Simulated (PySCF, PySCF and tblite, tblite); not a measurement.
# C₃H₆F₂Se₂: a path driven as rotation about a bond, and NMR exchange

Aim: the barrier and rate of rotation about a bond in C₃H₆F₂Se₂ (`CC[Se][Se]C(F)F`), and what it does to NMR lines.

Programs: PySCF 2.14.0 with density-fitted response routines of our own, and tblite 0.8.0. All values are computed, except where a source is named. Atoms count from 0 throughout.

## (1) The starting structure

13 atoms, charge 0, multiplicity 1; geometry from: force field or distance geometry start.

Bonds of the start (Å): C0–C1 1.51, C0–H7 1.12, C0–H8 1.11, C0–H9 1.12, C1–H10 1.11, C1–H11 1.11, C1–Se2 1.97, C4–F5 1.39, C4–F6 1.38, C4–H12 1.11, Se2–Se3 2.39, Se3–C4 1.95.

## (2) GFN2-xTB relaxation, start minimum

Job settings and geometry (Å):

```
{"job": {"xc": "GFN2-xTB", "basis": "xTB", "kind": "relax"}, "charge": 0, "multiplicity": 1}
C     -2.051300     0.605900    -0.697300
C     -0.898200    -0.351600    -0.860300
Se    -0.476800    -1.221000     0.856800
Se     0.735900     0.681500     1.637700
C      2.429800    -0.102900     1.089000
F      2.476400    -0.167300    -0.300200
F      3.468300     0.692600     1.534300
H     -1.794600     1.420000     0.025000
H     -2.291300     1.064500    -1.678200
H     -2.960900     0.065300    -0.324700
H     -0.004900     0.184000    -1.231000
H     -1.168500    -1.145400    -1.584300
H      2.531700    -1.119600     1.515700
```

Command:

```sh
$ OMP_NUM_THREADS=1 python ens_run.py task.json out
```

The driver reads the study from task.json and runs its stages one after another.

Log:

```text
step      E/eV     max force
  0    -688.72979    1.544
  1    -688.85347    0.752
  2    -688.90190    0.534
  3    -688.91418    0.290
  4    -688.92397    0.187
  5    -688.92672    0.187
  6    -688.93206    0.185
  7    -688.93558    0.192
  8    -688.94012    0.237
  9    -688.94420    0.267
 10    -688.94844    0.246
 11    -688.95202    0.166
 12    -688.95491    0.144
 13    -688.95713    0.137
 14    -688.95921    0.154
 15    -688.96161    0.156
 16    -688.96429    0.165
 17    -688.96654    0.118
 18    -688.96782    0.069
 19    -688.96852    0.066
 20    -688.96922    0.095
 21    -688.97009    0.100
 22    -688.97086    0.077
 23    -688.97136    0.059
 24    -688.97168    0.057
 25    -688.97197    0.046
 26    -688.97222    0.048
 27    -688.97242    0.043
 28    -688.97258    0.041
 29    -688.97278    0.044
 30    -688.97305    0.049
 31    -688.97340    0.069
 32    -688.97381    0.062
 33    -688.97422    0.055
 34    -688.97462    0.064
 35    -688.97500    0.064
 36    -688.97537    0.067
 37    -688.97579    0.054
 38    -688.97630    0.076
 39    -688.97683    0.068
 40    -688.97731    0.054
 41    -688.97773    0.059
 42    -688.97827    0.070
 43    -688.97920    0.114
 44    -688.98069    0.139
 45    -688.98226    0.109
 46    -688.98348    0.093
 47    -688.98380    0.125
 48    -688.98531    0.083
 49    -688.98599    0.077
 50    -688.98707    0.081
 51    -688.98770    0.060
 52    -688.98852    0.063
 53    -688.98921    0.048
 54    -688.98959    0.032
 55    -688.98972    0.038
 56    -688.98981    0.039
 57    -688.98992    0.027
 58    -688.99002    0.016
 59    -688.99004    0.018
 60    -688.99008    0.016
 61    -688.99011    0.014
 62    -688.99015    0.013
 63    -688.99018    0.016
 64    -688.99021    0.017
 65    -688.99024    0.014
 66    -688.99028    0.016
 67    -688.99035    0.017
 68    -688.99043    0.017
 69    -688.99051    0.023
 70    -688.99057    0.021
 71    -688.99064    0.017
 72    -688.99071    0.017
 73    -688.99077    0.018
 74    -688.99083    0.021
 75    -688.99086    0.017
 76    -688.99089    0.013
 77    -688.99091    0.012
 78    -688.99093    0.007
 79    -688.99094    0.006
 80    -688.99094    0.006
 81    -688.99095    0.005
 82    -688.99095    0.005
 83    -688.99095    0.004
 84    -688.99095    0.003
 85    -688.99096    0.003
 86    -688.99096    0.005
 87    -688.99096    0.005
 88    -688.99096    0.005
 89    -688.99097    0.005
 90    -688.99098    0.006
 91    -688.99098    0.006
 92    -688.99099    0.007
 93    -688.99099    0.009
 94    -688.99101    0.011
 95    -688.99102    0.013
 96    -688.99104    0.011
 97    -688.99105    0.008
 98    -688.99106    0.007
 99    -688.99107    0.008
100    -688.99108    0.006
101    -688.99108    0.005
102    -688.99108    0.003
103    -688.99108    0.002
```

Gain 0.261 eV; displacement 0.33 Å root mean square.

## (3) Relaxed scan, rotation

Job settings and geometry (Å):

```
{"job": {"xc": "GFN2-xTB", "basis": "xTB", "coordinate": [["t", [1, 2, 3, 4], 1.0]], "kind": "drive"}, "charge": 0, "multiplicity": 1}
C     -1.966109     0.661378    -0.736918
C     -1.016945    -0.508353    -0.867440
Se    -0.513826    -1.274943     0.904465
Se     0.648696     0.481065     1.789353
C      2.446456    -0.004346     1.074559
F      2.579767     0.454775    -0.181675
F      3.388378     0.581627     1.818952
H     -1.515729     1.454362    -0.139592
H     -2.194568     1.062875    -1.722253
H     -2.894551     0.354862    -0.259942
H     -0.089009    -0.223068    -1.363865
H     -1.471308    -1.339845    -1.406119
H      2.594361    -1.094363     1.072747
```

Log:

```text
point  coordinate     E/eV
  0    -74.200     -688.97058
  1    -59.400     -688.91697
  2    -44.700     -688.83324
  3    -29.700     -688.72530
  4    -14.400     -688.63049
  5      1.000     -688.57798
  6     16.500     -688.58099
  7     31.800     -688.63438
  8     46.900     -688.71342
  9     61.800     -688.78986
 10     76.800     -688.87296
 11     91.300     -688.95946
```

The highest point is number 5, 9.1 kcal/mol above the first.

## (4) Nudged elastic band, leg 1

Changed since step 3:

```diff
@@ -1,2 +1,2 @@
-{"job": {"xc": "GFN2-xTB", "basis": "xTB", "coordinate": [["t", [1, 2, 3, 4], 1.0]], "kind": "drive"}, "charge": 0, "multiplicity": 1}
+{"job": {"xc": "GFN2-xTB", "basis": "xTB", "kind": "neb"}, "charge": 0, "multiplicity": 1}
 C     -1.966109     0.661378    -0.736918
```

Log:

```text
image   E - E0 / eV
  0       0.0000
  1       0.0582
  2       0.4107
  3       0.2609
  4       0.1300
  5       0.0517
  6       0.0230
```

The highest point is number 2, 9.5 kcal/mol above the first.

## (5) Saddle search, leg 1

Job settings and geometry (Å):

```
{"job": {"xc": "GFN2-xTB", "basis": "xTB", "kind": "saddle"}, "charge": 0, "multiplicity": 1}
C     -1.497572     0.650513    -0.866918
C     -0.970524    -0.738990    -0.576397
Se    -1.043938    -1.272468     1.343776
Se     1.019032    -0.667387     2.335995
C      2.044942     0.153428     0.844746
F      1.451437     1.282801     0.428416
F      3.242568     0.484882     1.337311
H     -0.908844     1.416497    -0.370104
H     -1.453367     0.827782    -1.940821
H     -2.532391     0.743387    -0.545648
H      0.054431    -0.869718    -0.920337
H     -1.596002    -1.496766    -1.051389
H      2.190226    -0.513961    -0.018630
```

Log:

```text
step      E/eV     max force
  0    -688.58043   0.0481
  1    -688.58161   0.0816
  2    -688.58429   0.1577
  3    -688.58257   0.0387
  4    -688.58470   0.0469
  5    -688.58701   0.0493
  6    -688.58918   0.0366
  7    -688.59191   0.0900
  8    -688.59038   0.0155
  9    -688.59199   0.0310
 10    -688.59355   0.0341
 11    -688.59495   0.0238
 12    -688.59655   0.0580
 13    -688.59567   0.0112
 14    -688.59657   0.0201
 15    -688.59732   0.0242
 16    -688.59790   0.0152
 17    -688.59830   0.0388
 18    -688.59813   0.0068
 19    -688.59833   0.0127
 20    -688.59839   0.0114
 21    -688.59840   0.0000
lowest wavenumbers (cm-1): -62.0 44.7 101.0 111.6 162.1 219.1
```

Point group C1; 1 imaginary mode, 62i cm⁻¹, carried by Se3, Se2, C0, F5. It was not shown to link both ends.

## (6) Saddle search, leg 1

Job settings and geometry (Å):

```
{"job": {"xc": "GFN2-xTB", "basis": "xTB", "kind": "saddle"}, "charge": 0, "multiplicity": 1}
C     -1.521532     0.634075    -0.872378
C     -0.934678    -0.725003    -0.554144
Se    -1.077477    -1.190206     1.378264
Se     1.004236    -0.612951     2.348576
C      2.040185     0.138626     0.825434
F      1.437313     1.217787     0.305486
F      3.216263     0.533552     1.322163
H     -0.988067     1.426685    -0.354608
H     -1.450815     0.815551    -1.943251
H     -2.568716     0.675009    -0.581660
H      0.112326    -0.796491    -0.844719
H     -1.488198    -1.521011    -1.053408
H      2.219161    -0.595622     0.024246
```

Log:

```text
step      E/eV     max force
  0    -688.57798   0.0821
  1    -688.57631   0.0987
  2    -688.57978   0.1541
  3    -688.58358   0.1421
  4    -688.58635   0.2642
  5    -688.58603   0.0310
  6    -688.58829   0.0459
  7    -688.59030   0.0723
  8    -688.59251   0.0367
  9    -688.59457   0.1348
 10    -688.59359   0.0117
 11    -688.59495   0.0239
 12    -688.59616   0.0372
 13    -688.59720   0.0340
 14    -688.59801   0.0675
 15    -688.59767   0.0060
 16    -688.59812   0.0130
 17    -688.59835   0.0241
 18    -688.59839   0.0063
 19    -688.59840   0.0045
 20    -688.59840   0.0000
lowest wavenumbers (cm-1): -62.0 44.8 101.0 111.7 162.1 219.1
```

Point group C1; 1 imaginary mode, 62i cm⁻¹, carried by Se3, Se2, C0, F5. It was not shown to link both ends.

## (7) Shieldings, start: PBE0/pcSseg-1

Job settings and geometry (Å):

```
{"job": {"kind": "nmr", "xc": "PBE0", "basis": "pcSseg-1", "pop": false}, "charge": 0, "multiplicity": 1}
C     -1.966109     0.661378    -0.736918
C     -1.016945    -0.508353    -0.867440
Se    -0.513826    -1.274943     0.904465
Se     0.648696     0.481065     1.789353
C      2.446456    -0.004346     1.074559
F      2.579767     0.454775    -0.181675
F      3.388378     0.581627     1.818952
H     -1.515729     1.454362    -0.139592
H     -2.194568     1.062875    -1.722253
H     -2.894551     0.354862    -0.259942
H     -0.089009    -0.223068    -1.363865
H     -1.471308    -1.339845    -1.406119
H      2.594361    -1.094363     1.072747
```

Log:

```text
coarse grid: 55640 points
cycle   1  E = -5119.1824936171  dE = -1.251e+00  |g| = 1.164e+00  |ddm| = 3.453e+00
cycle   2  E = -5119.0815536496  dE =  1.009e-01  |g| = 1.205e+00  |ddm| = 1.008e+00
cycle   3  E = -5119.2799364365  dE = -1.984e-01  |g| = 2.808e-01  |ddm| = 7.798e-01
cycle   4  E = -5119.2932484998  dE = -1.331e-02  |g| = 6.085e-02  |ddm| = 1.931e-01
cycle   5  E = -5119.2936875171  dE = -4.390e-04  |g| = 1.197e-02  |ddm| = 5.221e-02
cycle   6  E = -5119.2937179825  dE = -3.047e-05  |g| = 3.847e-03  |ddm| = 1.647e-02
cycle   7  E = -5119.2937209079  dE = -2.925e-06  |g| = 9.886e-04  |ddm| = 4.807e-03
final grid: 115216 points
cycle   8  E = -5119.2937179113  dE =  1.036e-07  |g| = 1.338e-03  |ddm| = 2.472e-03
cycle   9  E = -5119.2937175617  dE =  3.495e-07  |g| = 1.931e-03  |ddm| = 3.126e-03
cycle  10  E = -5119.2937182607  dE = -6.990e-07  |g| = 1.431e-04  |ddm| = 1.844e-03
cycle  11  E = -5119.2937182651  dE = -4.402e-09  |g| = 1.455e-05  |ddm| = 1.261e-04
cycle  12  E = -5119.2937182652  dE = -5.548e-11  |g| = 4.037e-06  |ddm| = 1.770e-05
converged SCF energy = -5119.2937182652

GIAO shielding tensors (ppm)
atom      isotropic    diamagn.    paramagn.     s11        s22        s33       span
  0 C      169.464     246.516     -77.051    149.430    171.022    187.941     38.511
  1 C      147.087     247.705    -100.617    128.530    137.769    174.963     46.433
  2 Se    1400.867    2997.626   -1596.760   1094.564   1305.489   1802.547    707.983
  3 Se    1361.863    2998.056   -1636.193    917.191   1223.179   1945.219   1028.028
  4 C       43.025     240.760    -197.734     23.377     34.146     71.553     48.176
  5 F      271.421     475.370    -203.949    178.093    295.346    340.824    162.731
  6 F      263.876     465.703    -201.827    182.287    281.297    328.044    145.758
  7 H       29.742      29.676       0.066     23.835     32.024     33.368      9.533
  8 H       30.251      27.954       2.296     24.996     26.682     39.074     14.078
  9 H       30.452      28.786       1.667     25.902     28.263     37.192     11.290
 10 H       28.850      30.931      -2.081     22.396     28.865     35.289     12.893
 11 H       29.284      29.950      -0.666     23.080     27.072     37.701     14.621
 12 H       24.574      27.383      -2.809     22.157     22.698     28.867      6.711
```

Wall time 31 s (1 thread of Arm Neoverse V1, shared host); peak memory 0.93 GiB.

In short: HOMO -7.00 eV, LUMO -1.32 eV; dipole 2.01 D.

[end of part 1 of 2]
